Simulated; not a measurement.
**SiSnGe2: under pressure**

Aim: for SiSnGe2, follow cell and modes under pressure.

Computed with an electronic-structure code (DFT PBEsol, scalar-relativistic, plane waves, PAW, unless a step's input says otherwise).

1 further run of the same task is left out (set aside as unsound or not needed).

### Step 1. The starting structure

It takes space group R3m (No. 160, trigonal). Conventional cell: a = 4.115 Å, b = 4.115 Å, c = 20.283 Å, α = 90.00°, β = 90.00°, γ = 120.00°. Around Si (site symmetry 3m) lie 4 Ge at 2.39 to 2.48 Å. Around Sn (site symmetry 3m) lie 4 Ge at 2.58 to 2.65 Å. Ge (site symmetry 3m) has 1 Si at 2.39 Å and 3 Sn at 2.58 Å as nearest neighbours. Ge (site symmetry 3m) is surrounded by 3 Si at 2.48 Å and 1 Sn at 2.65 Å.

Coordinates:

```
Si Sn Ge
1.0
     2.05725    1.18775    6.76096
    -2.05725    1.18775    6.76096
     0.00000   -2.37551    6.76096
Si Sn Ge
1 1 2
Direct
  0.00015 0.00015 0.00015
  0.50071 0.50071 0.50071
  0.11787 0.11787 0.11787
  0.63127 0.63127 0.63127
```

This is a trial structure built by rule; it need not be a known or stable form of this composition.

This cell was relaxed beforehand with the same method: volume 24.78 Å³/atom, gap on the mesh none (metal).

The cell was built by a swap of Si by Sn on half of its sites in SiGe; it need not be the stable form of this composition.

### Step 2. The cell under 3 GPa

What is minimised here is the enthalpy; the energy can go up as the cell is squeezed.

File input.yaml:

```yaml
crystal:
  lattice:
    - [2.0572516771, 1.1877548095, 6.7609628416]
    - [-2.0572516771, 1.1877548095, 6.7609628416]
    - [0.0, -2.3755096191, 6.7609628416]
  atoms:
    - { symbol: Si, position: [0.0001452617, 0.0001452617, 0.0001452617] }
    - { symbol: Sn, position: [0.5007078318, 0.5007078318, 0.5007078318] }
    - { symbol: Ge, position: [0.1178731302, 0.1178731302, 0.1178731302] }
    - { symbol: Ge, position: [0.6312737763, 0.6312737763, 0.6312737763] }
basis:
  ecutwfc: 420
kpoints:
  mp_grid: { grid: [12, 12, 12] }
hamiltonian:
  xc: pbesol
scf:
  occupations: { method: fermi_dirac, width: 0.15 }
output:
  forces: true
  stress: true
  eigenvalues: true
relax:
  adjacent_minimum: "off"
  f_tol: 0.001
  max_steps: 60
  cell: { stress_tol: 0.02, p_target: 3.0 }
```

On the command line:

```sh
$ dft run input.yaml --threads 2 --pin off --max-ram 6144MiB --backend cpu --events-out ev --progress --plain --runs-dir out
```

The log of the run:

```text
Warning: RAYON_NUM_THREADS=2 ignored (pool sized by the plan → 2); use --threads N
basis.fft_grid_basis auto: the FFT boxes are laid along the combinations [[1, 0, -1], [0, 1, -1], [0, 0, 1]] of the cell's own vectors, 4.115, 4.115 and 7.166 Å long. The dense box has 30×30×48 points. Along the cell's own vectors, as sized, it would have 48×48×48, 2.56 times as many. Of the 6 symmetry operations that the crystal satisfies within crystal.symmetry.tolerance (time reversal apart; of a slab, those that keep its plane) the dense box along the cell's own vectors carries 6, and the one as laid loses 4 of those. basis.fft_grid_basis: typed keeps the cell's own vectors: state it where this run's energies or levels are differenced outside the engine with another run's, or held beside a run that keeps those vectors.
band count auto-derived: 29 (N_el = 46.0; filled up to band 23; 28 by the electrons, moments and atoms)
Engine: dft, x86_64-unknown-linux-gnu
Pseudopotentials: kind: paw
Pseudopotential: Si, paw, valence charge 4, recommended cutoff 420 eV (normal), Si.paw
Pseudopotential: Sn, paw, valence charge 14, recommended cutoff 420 eV (normal), Sn.paw
Pseudopotential: Ge, paw, valence charge 14, recommended cutoff 420 eV (normal), Ge.paw
Functional definition: PBEsol
  exchange = pbesol_x
  correlation = pbesol_c
Crystal: 4 atoms, lattice volume = 99.123 Å³
Basis set: ecut = 420 eV, 1919 PW (Γ), FFT grids on a1−a3, a2−a3, a3, exchange–correlation on 60×60×96 points (8 copies of the dense FFT grid, shifted against one another)
Bands: 29, of which v1, the nominal top of the filled ones, is band 23 counted from 1 (22 counted from 0)
Symmetry: 6 space group operations
Space group: R3m (ITA 160), of the structure as read, at distance tolerance 4.6e-5 Å
k-points: 189 of 1728 (time reversal used)
Non-local potential: Si, projectors of the file, l = 0: 2, l = 1: 2, l = 2: 2
Non-local potential: Sn, projectors of the file, l = 0: 2, l = 1: 2, l = 2: 2, l = 3: 2
Non-local potential: Ge, projectors of the file, l = 0: 2, l = 1: 2, l = 2: 3, l = 3: 1
PAW form: soft (Blöchl's): semilocal exchange-correlation on the pseudo side does not see the compensation charge
PAW frozen core: Si, regenerated for the run's functional, and the local potential with it (the file was generated under x = pbe(κ = 0.804, μ = 0.2195149727645171), c = pbe(β = 0.06672455060314922))
PAW frozen core: Sn, regenerated for the run's functional, and the local potential with it (the file was generated under x = pbe(κ = 0.804, μ = 0.2195149727645171), c = pbe(β = 0.06672455060314922))
PAW frozen core: Ge, regenerated for the run's functional, and the local potential with it (the file was generated under x = pbe(κ = 0.804, μ = 0.2195149727645171), c = pbe(β = 0.06672455060314922))
PAW one-centre angular grid: Si, 110 points (default); XC on 64 Gauss nodes
PAW one-centre angular grid: Sn, 590 points (default); XC on 64 Gauss nodes
PAW one-centre angular grid: Ge, 590 points (default); XC on 64 Gauss nodes
Initial density: superposition of atomic densities (neutral atoms: chi_scale 0, normalization atom), corrected by the library's trained network
Initial wavefunctions: pseudopotential atomic-orbital guess
Functional: x = pbesol(κ = 0.804, μ = 0.12345679012345678), c = pbesol(β = 0.046)
SCF iter   1: F=—  HF=-15077.942453 eV  |F-HF|=—  |Δ(HF+E_count)|=         —  Δρ=3.51e-3  dr2=3.26e-2  ethr=1.77e-3  ⟨swp⟩=6.3  Hψ=24736  notcnv=0
preconditioner: auto → Kerker (q_TF=auto, 2.401 Å⁻¹)  [metal: Δε(μ)=0.012 eV  Ē_g=20.250 eV  σ=0.150 eV  W_gap=0.02  n_scr=28 (ndim 8)  ℏωp=25.3 eV  f_vac=0.033  D(μ)=0.30/eV (n_scr^D=0)]
SCF iter   2: F=—  HF=-15077.935847 eV  |F-HF|=—  |Δ(HF+E_count)|=   6.61e-3  Δρ=2.30e-3  dr2=1.53e-2  ethr=7.09e-5  ⟨swp⟩=1.0  Hψ=6993  notcnv=0
SCF iter   3: F=—  HF=-15077.932949 eV  |F-HF|=—  |Δ(HF+E_count)|=   2.90e-3  Δρ=1.15e-3  dr2=1.26e-3  ethr=3.32e-5  ⟨swp⟩=2.0  Hψ=9839  notcnv=0
SCF iter   4: F=—  HF=-15077.932372 eV  |F-HF|=—  |Δ(HF+E_count)|=   5.77e-4  Δρ=4.60e-4  dr2=5.93e-4  ethr=2.74e-6  ⟨swp⟩=3.0  Hψ=9841  notcnv=0
SCF iter   5: F=—  HF=-15077.932364 eV  |F-HF|=—  |Δ(HF+E_count)|=   7.99e-6  Δρ=2.09e-4  dr2=7.41e-5  ethr=1.29e-6  ⟨swp⟩=2.2  Hψ=7948  notcnv=0
SCF iter   6: F=—  HF=-15077.932366 eV  |F-HF|=—  |Δ(HF+E_count)|=   2.13e-6  Δρ=1.23e-4  dr2=1.49e-5  ethr=1.61e-7  ⟨swp⟩=2.0  Hψ=7948  notcnv=0
SCF iter   7: F=—  HF=-15077.932363 eV  |F-HF|=—  |Δ(HF+E_count)|=   2.79e-6  Δρ=4.03e-5  dr2=2.92e-6  ethr=3.24e-8  ⟨swp⟩=2.0  Hψ=9836  notcnv=0
SCF iter   8: F=—  HF=-15077.932364 eV  |F-HF|=—  |Δ(HF+E_count)|=   4.37e-7  Δρ=1.86e-5  dr2=5.62e-7  ethr=6.35e-9  ⟨swp⟩=2.0  Hψ=9842  notcnv=0
SCF iter   9: F=—  HF=-15077.932363 eV  |F-HF|=—  |Δ(HF+E_count)|=   1.43e-7  Δρ=1.32e-5  dr2=2.35e-7  ethr=1.22e-9  ⟨swp⟩=2.0  Hψ=9840  notcnv=0
SCF iter  10: F=-15077.932363 eV  HF=-15077.932363 eV  |F-HF|=9.15e-10  |Δ(HF+E_count)|=   6.65e-9  Δρ=2.84e-6  dr2=1.96e-8  ethr=2.17e-10  ⟨swp⟩=5.1  Hψ=17432  notcnv=0
the search or the solves at the SCF's close seem to have found levels that the self-consistency loop had missed (the run counts 2). By its estimate they hold under 1e-12 electrons; where the run keeps them, the occupations were computed again with them
SCF 1 converged in 10 iterations: F = -15077.932363 eV  dr2 = 1.96e-8
relax step   1: F+E_penalty+E_count = -15077.93236343 eV  Δ(F+E_penalty+E_count) = +0.000e0 eV  max|allowed force component| = 5.651e-4 eV/Å  Δτ_max = 0.0000 Å  P = -0.007 GPa  Ω = 99.123 Å³  (10 SCF iters, dr2 threshold 1.00e-7 eV, accepted)
Crystal: 4 atoms, lattice volume = 93.994 Å³
Basis set: ecut = 420 eV, 1853 PW (Γ), FFT grids on a1−a3, a2−a3, a3, exchange–correlation on 60×60×96 points (8 copies of the dense FFT grid, shifted against one another)
Initial density: handed on by an earlier stage of this run
Initial wavefunctions: those handed on with the density
iter 1 solved again at ethr=1.44e-5 eV; its pass at ethr=3.10e-3 eV (dr2=6.62e-3 eV) is discarded
SCF iter   1: F=—  HF=-15077.872866 eV  |F-HF|=—  |Δ(HF+E_count)|=         —  Δρ=2.49e-3  dr2=6.72e-3  ethr=1.44e-5  ⟨swp⟩=2.0  Hψ=29421  notcnv=0
preconditioner: auto → Kerker (q_TF=auto, 2.422 Å⁻¹)  [metal: Δε(μ)=0.009 eV  Ē_g=20.468 eV  σ=0.150 eV  W_gap=0.01  n_scr=28 (ndim 8)  ℏωp=26.0 eV  f_vac=0.009  D(μ)=0.31/eV (n_scr^D=0)]
SCF iter   2: F=—  HF=-15077.872314 eV  |F-HF|=—  |Δ(HF+E_count)|=   5.52e-4  Δρ=1.63e-3  dr2=3.36e-3  ethr=1.44e-5  ⟨swp⟩=1.0  Hψ=5481  notcnv=0
SCF iter   3: F=—  HF=-15077.871826 eV  |F-HF|=—  |Δ(HF+E_count)|=   4.87e-4  Δρ=3.47e-4  dr2=1.65e-4  ethr=7.30e-6  ⟨swp⟩=2.0  Hψ=6402  notcnv=0
SCF iter   4: F=—  HF=-15077.871898 eV  |F-HF|=—  |Δ(HF+E_count)|=   7.14e-5  Δρ=1.78e-4  dr2=3.69e-5  ethr=3.59e-7  ⟨swp⟩=2.0  Hψ=8896  notcnv=0
SCF iter   5: F=—  HF=-15077.871899 eV  |F-HF|=—  |Δ(HF+E_count)|=   1.40e-6  Δρ=5.72e-5  dr2=5.30e-6  ethr=8.01e-8  ⟨swp⟩=2.0  Hψ=8898  notcnv=0
SCF iter   6: F=—  HF=-15077.871901 eV  |F-HF|=—  |Δ(HF+E_count)|=   1.31e-6  Δρ=1.84e-5  dr2=6.23e-7  ethr=1.15e-8  ⟨swp⟩=2.0  Hψ=8905  notcnv=0
SCF iter   7: F=-15077.871901 eV  HF=-15077.871901 eV  |F-HF|=1.39e-7  |Δ(HF+E_count)|=   1.47e-7  Δρ=6.72e-6  dr2=2.36e-7  ethr=8.70e-10  ⟨swp⟩=5.7  Hψ=21274  notcnv=0
SCF 2 converged in 7 iterations: F = -15077.871901 eV  dr2 = 2.36e-7
relax step   2: F+E_penalty+E_count = -15077.87190061 eV  Δ(F+E_penalty+E_count) = +6.046e-2 eV  max|allowed force component| = 2.716e-1 eV/Å  Δτ_max = 0.0154 Å  P = +3.787 GPa  Ω = 93.994 Å³  energy of the carried Pulay correction = +9.093e-4 eV  (7 SCF iters, dr2 threshold 4.00e-7 eV, accepted)
Crystal: 4 atoms, lattice volume = 94.920 Å³
iter 1 solved again at ethr=3.11e-6 eV; its pass at ethr=3.10e-3 eV (dr2=1.43e-3 eV) is discarded
SCF iter   1: F=—  HF=-15077.896024 eV  |F-HF|=—  |Δ(HF+E_count)|=         —  Δρ=1.28e-3  dr2=1.44e-3  ethr=3.11e-6  ⟨swp⟩=2.0  Hψ=28379  notcnv=0
preconditioner: auto → Kerker (q_TF=auto, 2.418 Å⁻¹)  [metal: Δε(μ)=0.004 eV  Ē_g=20.413 eV  σ=0.150 eV  W_gap=0.01  n_scr=28 (ndim 8)  ℏωp=25.8 eV  f_vac=0.019  D(μ)=0.35/eV (n_scr^D=0)]
SCF iter   2: F=—  HF=-15077.895909 eV  |F-HF|=—  |Δ(HF+E_count)|=   1.16e-4  Δρ=7.38e-4  dr2=6.28e-4  ethr=3.11e-6  ⟨swp⟩=1.0  Hψ=5481  notcnv=0
SCF iter   3: F=—  HF=-15077.895826 eV  |F-HF|=—  |Δ(HF+E_count)|=   8.22e-5  Δρ=1.34e-4  dr2=4.39e-5  ethr=1.36e-6  ⟨swp⟩=2.0  Hψ=6232  notcnv=0
SCF iter   4: F=—  HF=-15077.895825 eV  |F-HF|=—  |Δ(HF+E_count)|=   1.31e-6  Δρ=7.21e-5  dr2=1.14e-5  ethr=9.54e-8  ⟨swp⟩=2.0  Hψ=9768  notcnv=0
SCF iter   5: F=—  HF=-15077.895823 eV  |F-HF|=—  |Δ(HF+E_count)|=   2.47e-6  Δρ=2.99e-5  dr2=2.92e-6  ethr=2.48e-8  ⟨swp⟩=2.0  Hψ=9777  notcnv=0
SCF iter   6: F=-15077.895822 eV  HF=-15077.895822 eV  |F-HF|=1.42e-7  |Δ(HF+E_count)|=   3.60e-7  Δρ=1.32e-5  dr2=3.59e-7  ethr=8.70e-10  ⟨swp⟩=4.3  Hψ=24275  notcnv=0
SCF 3 converged in 6 iterations: F = -15077.895822 eV  dr2 = 3.59e-7
relax step   3: F+E_penalty+E_count = -15077.89582221 eV  Δ(F+E_penalty+E_count) = -2.392e-2 eV  max|allowed force component| = 4.003e-2 eV/Å  Δτ_max = 0.0215 Å  P = +2.954 GPa  Ω = 94.920 Å³  energy of the carried Pulay correction = +7.422e-4 eV  (6 SCF iters, dr2 threshold 4.00e-7 eV, accepted)
Crystal: 4 atoms, lattice volume = 94.881 Å³
iter 1 solved again at ethr=4.32e-8 eV; its pass at ethr=3.10e-3 eV (dr2=1.99e-5 eV) is discarded
SCF iter   1: F=—  HF=-15077.895193 eV  |F-HF|=—  |Δ(HF+E_count)|=         —  Δρ=1.56e-4  dr2=2.11e-5  ethr=4.32e-8  ⟨swp⟩=2.4  Hψ=27467  notcnv=0
preconditioner: auto → Kerker (q_TF=auto, 2.418 Å⁻¹)  [metal: Δε(μ)=0.006 eV  Ē_g=20.416 eV  σ=0.150 eV  W_gap=0.01  n_scr=28 (ndim 8)  ℏωp=25.9 eV  f_vac=0.017  D(μ)=0.35/eV (n_scr^D=0)]
SCF iter   2: F=—  HF=-15077.895191 eV  |F-HF|=—  |Δ(HF+E_count)|=   2.33e-6  Δρ=9.00e-5  dr2=9.23e-6  ethr=4.32e-8  ⟨swp⟩=1.0  Hψ=5481  notcnv=0
SCF iter   3: F=—  HF=-15077.895189 eV  |F-HF|=—  |Δ(HF+E_count)|=   1.77e-6  Δρ=1.72e-5  dr2=8.36e-7  ethr=2.01e-8  ⟨swp⟩=2.0  Hψ=6493  notcnv=0
SCF iter   4: F=—  HF=-15077.895189 eV  |F-HF|=—  |Δ(HF+E_count)|=   1.56e-7  Δρ=9.97e-6  dr2=3.11e-7  ethr=1.82e-9  ⟨swp⟩=2.0  Hψ=9450  notcnv=0
SCF iter   5: F=-15077.895189 eV  HF=-15077.895189 eV  |F-HF|=4.44e-8  |Δ(HF+E_count)|=   6.27e-8  Δρ=3.84e-6  dr2=6.70e-8  ethr=2.18e-10  ⟨swp⟩=3.3  Hψ=21680  notcnv=0
SCF 4 converged in 5 iterations: F = -15077.895189 eV  dr2 = 6.70e-8
relax step   4: F+E_penalty+E_count = -15077.89518890 eV  Δ(F+E_penalty+E_count) = +6.333e-4 eV  max|allowed force component| = 1.657e-3 eV/Å  Δτ_max = 0.0034 Å  P = +2.993 GPa  Ω = 94.881 Å³  energy of the carried Pulay correction = +7.494e-4 eV  (5 SCF iters, dr2 threshold 1.00e-7 eV, accepted)
Crystal: 4 atoms, lattice volume = 94.872 Å³
iter 1 solved again at ethr=3.78e-10 eV; its pass at ethr=3.10e-3 eV (dr2=1.74e-7 eV) is discarded
SCF iter   1: F=—  HF=-15077.895015 eV  |F-HF|=—  |Δ(HF+E_count)|=         —  Δρ=1.49e-5  dr2=2.28e-7  ethr=3.78e-10  ⟨swp⟩=3.1  Hψ=29746  notcnv=0
preconditioner: auto → Kerker (q_TF=auto, 2.418 Å⁻¹)  [metal: Δε(μ)=0.005 eV  Ē_g=20.417 eV  σ=0.150 eV  W_gap=0.01  n_scr=28 (ndim 8)  ℏωp=25.9 eV  f_vac=0.017  D(μ)=0.35/eV (n_scr^D=0)]
SCF iter   2: F=—  HF=-15077.895015 eV  |F-HF|=—  |Δ(HF+E_count)|=   1.65e-8  Δρ=9.51e-6  dr2=1.07e-7  ethr=3.78e-10  ⟨swp⟩=1.7  Hψ=5737  notcnv=0
SCF iter   3: F=—  HF=-15077.895015 eV  |F-HF|=—  |Δ(HF+E_count)|=   2.41e-8  Δρ=1.76e-6  dr2=3.93e-9  ethr=2.33e-10  ⟨swp⟩=2.0  Hψ=6956  notcnv=0
SCF iter   4: F=—  HF=-15077.895015 eV  |F-HF|=—  |Δ(HF+E_count)|=  3.31e-10  Δρ=9.34e-7  dr2=1.45e-9  ethr=8.54e-12  ⟨swp⟩=2.0  Hψ=8302  notcnv=0
SCF iter   5: F=—  HF=-15077.895015 eV  |F-HF|=—  |Δ(HF+E_count)|=  1.46e-11  Δρ=3.54e-7  dr2=2.92e-10  ethr=3.15e-12  ⟨swp⟩=2.0  Hψ=9833  notcnv=0
SCF iter   6: F=-15077.895015 eV  HF=-15077.895015 eV  |F-HF|=2.73e-11  |Δ(HF+E_count)|=  3.09e-11  Δρ=1.56e-7  dr2=5.58e-11  ethr=1.00e-12  ⟨swp⟩=4.8  Hψ=16781  notcnv=0
SCF 5 converged in 6 iterations: F = -15077.895015 eV  dr2 = 5.58e-11
relax step   5: F+E_penalty+E_count = -15077.89501508 eV  Δ(F+E_penalty+E_count) = +1.738e-4 eV  max|allowed force component| = 3.295e-4 eV/Å  Δτ_max = 0.0002 Å  P = +3.000 GPa  Ω = 94.872 Å³  energy of the carried Pulay correction = +7.511e-4 eV  (6 SCF iters, dr2 threshold 1.72e-10 eV, accepted)
Initial wavefunctions: pseudopotential atomic-orbital guess (no wavefunctions were taken with the density)
iter 1 solved again at ethr=6.77e-7 eV; its pass at ethr=3.10e-3 eV (dr2=3.11e-4 eV) is discarded
SCF iter   1: F=—  HF=-15077.894287 eV  |F-HF|=—  |Δ(HF+E_count)|=         —  Δρ=3.18e-5  dr2=1.72e-7  ethr=6.77e-7  ⟨swp⟩=2.4  Hψ=36369  notcnv=0
eigensolver tolerance schedule: the retry pair's looser diagonalisation over-reported the residual by 1804.93 of it (diagonalisation noise at 0.65 of the residual, at the tolerance the schedule requests for it); recorded, not acted on — ethr = c·dr2/N_el stays at c = 1.0e-1
SCF iter   2: F=—  HF=-15077.894289 eV  |F-HF|=—  |Δ(HF+E_count)|=   1.76e-6  Δρ=2.06e-5  dr2=1.32e-7  ethr=3.75e-10  ⟨swp⟩=3.0  Hψ=11188  notcnv=0
SCF iter   3: F=—  HF=-15077.894289 eV  |F-HF|=—  |Δ(HF+E_count)|=   8.36e-8  Δρ=6.90e-6  dr2=1.93e-8  ethr=2.88e-10  ⟨swp⟩=2.2  Hψ=9608  notcnv=0
SCF iter   4: F=—  HF=-15077.894289 eV  |F-HF|=—  |Δ(HF+E_count)|=   2.86e-9  Δρ=1.17e-6  dr2=1.16e-9  ethr=4.19e-11  ⟨swp⟩=2.0  Hψ=9784  notcnv=0
SCF iter   5: F=—  HF=-15077.894289 eV  |F-HF|=—  |Δ(HF+E_count)|=  2.07e-10  Δρ=3.11e-7  dr2=1.34e-10  ethr=2.53e-12  ⟨swp⟩=2.0  Hψ=9786  notcnv=0
SCF iter   6: F=—  HF=-15077.894289 eV  |F-HF|=—  |Δ(HF+E_count)|=  4.37e-11  Δρ=1.05e-7  dr2=2.14e-11  ethr=1.00e-12  ⟨swp⟩=2.0  Hψ=9828  notcnv=0
SCF iter   7: F=—  HF=-15077.894289 eV  |F-HF|=—  |Δ(HF+E_count)|=  5.46e-12  Δρ=6.24e-8  dr2=8.78e-12  ethr=1.00e-12  ⟨swp⟩=6.0  Hψ=23052  notcnv=0
SCF iter   8: F=-15077.894289 eV  HF=-15077.894289 eV  |F-HF|=3.64e-12  |Δ(HF+E_count)|=  5.46e-12  Δρ=2.47e-8  dr2=1.97e-12  ethr=1.00e-12  ⟨swp⟩=5.8  Hψ=21157  notcnv=0
SCF 6 converged in 8 iterations: F = -15077.894289 eV  dr2 = 1.97e-12
relax step   6: F+E_penalty+E_count = -15077.89428912 eV  Δ(F+E_penalty+E_count) = +7.260e-4 eV  max|allowed force component| = 4.420e-4 eV/Å  Δτ_max = 0.0000 Å  P = +2.999 GPa  Ω = 94.872 Å³  stress off target by 1.07e-3 GPa  SCF on the basis re-selected at this cell (its energy is not comparable with the rows above)  (8 SCF iters)
basis re-selected at this cell: Δ(F+E_penalty+E_count) = +7.260e-4 eV, ΔP = -0.001 GPa vs the last step (what re-selecting the basis moved, of the pressure what is left beyond the Pulay correction that the steps carried, after the strain that the cell walked since its last selection, with what the two solves' SCF thresholds leave and, on support functions, any second-order correction that the steps lacked; it is no measure of the basis error at this ecutwfc). This SCF's stress stands 1.07e-3 GPa from its target on what of the cell is left free (relax.cell.stress_tol is 2.00e-2 GPa) and its largest allowed force component is 4.42e-4 eV/Å (relax.f_tol is 1.00e-3 eV/Å): within both
SCF converged after 8 iterations
Free energy (F): -15077.894289 eV
Harris-Foulkes:  -15077.894289 eV  (|F-HF|=3.64e-12)
Internal energy: -15077.865310 eV  (E = F + TS)
E sigma→0 (E₀):  -15077.879800 eV
Entropy (-TS):   -0.028979 eV (-7.245 meV/atom)
Fermi energy:    8.487098 eV
--- Per-component energies (eV) ---
  E_band       = -407.137827
  E_kinetic    = 453.095100
  E_local      = -6358.713248  (includes V_loc(G=0)·N_el)
  E_nonlocal   = 836.513579
  E_hartree    = 2961.793901
  E_xc         = -584.167645
  E_vxc        = -273.848904  (∫ρ·V_xc dr)
  E_paw        = -8524.565783  (= ΣΔE_a)
  E_vpaw       = -987.772798  (= ΣTr[D̂ρ^β])
  E_aug_tail   = 0.000619  (compensation charges beyond the density's cutoff)
  E_ewald      = -3863.974106
  E_core_change = 2.152273  (= ΣΔE_core)
  E_smearing   = -0.028979  (= −TS)
  E_closure    = 0.000000  (closes the sum)
  Σ components = -15077.894289   (vs F -15077.894289, Δ=0.00e0)
--- Forces (eV/Å), atoms counted from 1 ---
  atom   1  Si     0.00000000    -0.00000000     0.00007835
  atom   2  Sn    -0.00000000    -0.00000000     0.00029704
  atom   3  Ge    -0.00000000     0.00000000    -0.00044206
  atom   4  Ge    -0.00000000    -0.00000000     0.00006659
  max |Σ_I F_I| component: 7.92e-8 eV/Å
--- Stress (GPa, compression-positive) ---
        2.998928       0.000000       0.000000
        0.000000       2.998928      -0.000000
        0.000000      -0.000000       2.999657
  P = ⅓ Tr σ = 2.9992 GPa (29.992 kbar)
--- Band table (eV; the first three rows and the last of 189) ---
  k-point 0: bands = ["-16.4070", "-16.3881", "-16.3881", "-16.3704", "-16.3704", "-16.0601", "-16.0601", "-16.0421", "-16.0235", "-16.0235", "-13.0266", "-13.0153", "-13.0153", "-12.9646", "-12.9646", "-3.9855", "-1.8945", "1.0176", "6.7608", "6.7608", "8.0561", "8.4852", "8.6438", "8.6438", "9.3240", "10.6520", "10.6520", "10.9634", "11.9908"]
  k-point 1: bands = ["-16.4067", "-16.3882", "-16.3879", "-16.3705", "-16.3702", "-16.0601", "-16.0599", "-16.0420", "-16.0234", "-16.0230", "-13.0280", "-13.0142", "-13.0136", "-12.9654", "-12.9647", "-3.9087", "-1.8288", "1.0554", "6.0109", "6.6418", "7.5249", "8.0203", "8.3596", "9.0874", "9.9499", "10.6353", "10.9905", "11.3239", "11.9311"]
  k-point 2: bands = ["-16.4060", "-16.3887", "-16.3874", "-16.3707", "-16.3696", "-16.0598", "-16.0593", "-16.0418", "-16.0232", "-16.0217", "-13.0324", "-13.0108", "-13.0091", "-12.9676", "-12.9649", "-3.6798", "-1.6373", "1.1386", "4.9052", "6.1445", "6.3612", "7.5230", "7.8082", "9.6269", "10.4161", "10.7373", "11.6614", "11.7298", "12.7389"]
  k-point 188: bands = ["-16.4069", "-16.3881", "-16.3881", "-16.3704", "-16.3704", "-16.0601", "-16.0601", "-16.0421", "-16.0235", "-16.0235", "-13.0264", "-13.0154", "-13.0154", "-12.9645", "-12.9645", "-3.4050", "-3.0825", "3.6202", "4.0901", "6.9265", "6.9265", "8.0950", "8.0950", "8.5467", "10.1136", "11.3477", "11.3477", "12.3206", "12.3206"]
--- Relaxed structure (5 steps of the walk, 5 accepted, 1 SCFs on fresh bases) ---
  F+E_penalty+E_count = -15077.89428912 eV   max|allowed force component| = 4.420e-4 eV/Å   (the final SCF, on the basis selected at the relaxed cell)
  cell:  # Å, volume = 94.8717 Å³
    - [2.026158186941913, 1.1698029746352319, 6.671132437999476]
    - [-2.026158186941913, 1.1698029746352319, 6.671132437999476]
    - [7.106027424564466e-18, -2.3396059493198007, 6.671132437990824]
  atoms:
    - { symbol: Si, position: [-0.00014493308525328236, -0.00014493308525328246, -0.00014493308525328246] }
    - { symbol: Sn, position: [0.5011038947742451, 0.5011038947742451, 0.5011038947742451] }
    - { symbol: Ge, position: [0.11762643906109463, 0.11762643906109463, 0.11762643906109463] }
    - { symbol: Ge, position: [0.6314145992499137, 0.6314145992499137, 0.6314145992499136] }
```

Run time: 5.4 min. Hardware: 2 threads of Intel Xeon at 2.50GHz (Skylake/Cascade Lake), shared host; peak memory 0.74 GiB.

Relaxation path:

| step | E - E(step 1) (eV/cell) | largest force component (eV/Å) | pressure (GPa) | volume (Å³) |
| --- | --- | --- | --- | --- |
| 1 | 0.0000 | 0.0006 | -0.01 | 99.12 |
| 2 | 0.0605 | 0.2716 | 3.79 | 93.99 |
| 3 | 0.0365 | 0.0400 | 2.95 | 94.92 |
| 4 | 0.0372 | 0.0017 | 2.99 | 94.88 |
| 5 | 0.0373 | 0.0003 | 3.00 | 94.87 |
| 6 | 0.0381 | 0.0004 | 3.00 | 94.87 |

Step 1 is the start. Step 6 repeats the geometry before it on a plane-wave basis chosen anew for that cell, so its energy need not be comparable with the rows above.

Lengths and angles in the start's conventional setting:

«Before» is this run's own start.

|  | before | after | change |
| --- | --- | --- | --- |
| a (Å) | 4.115 | 4.052 | -1.5 % |
| b (Å) | 4.115 | 4.052 | -1.5 % |
| c (Å) | 20.283 | 20.013 | -1.3 % |
| volume (Å³/atom) | 24.78 | 23.72 | -4.3 % |
| shortest distance (Å) | 2.388 | 2.357 | -1.3 % |
| space group (0.01 Å) | R3m | R3m | same |

Forces and stress were held to the start's 6 operations: a distortion of lower symmetry was not tested.

[end of part 1 of 3]
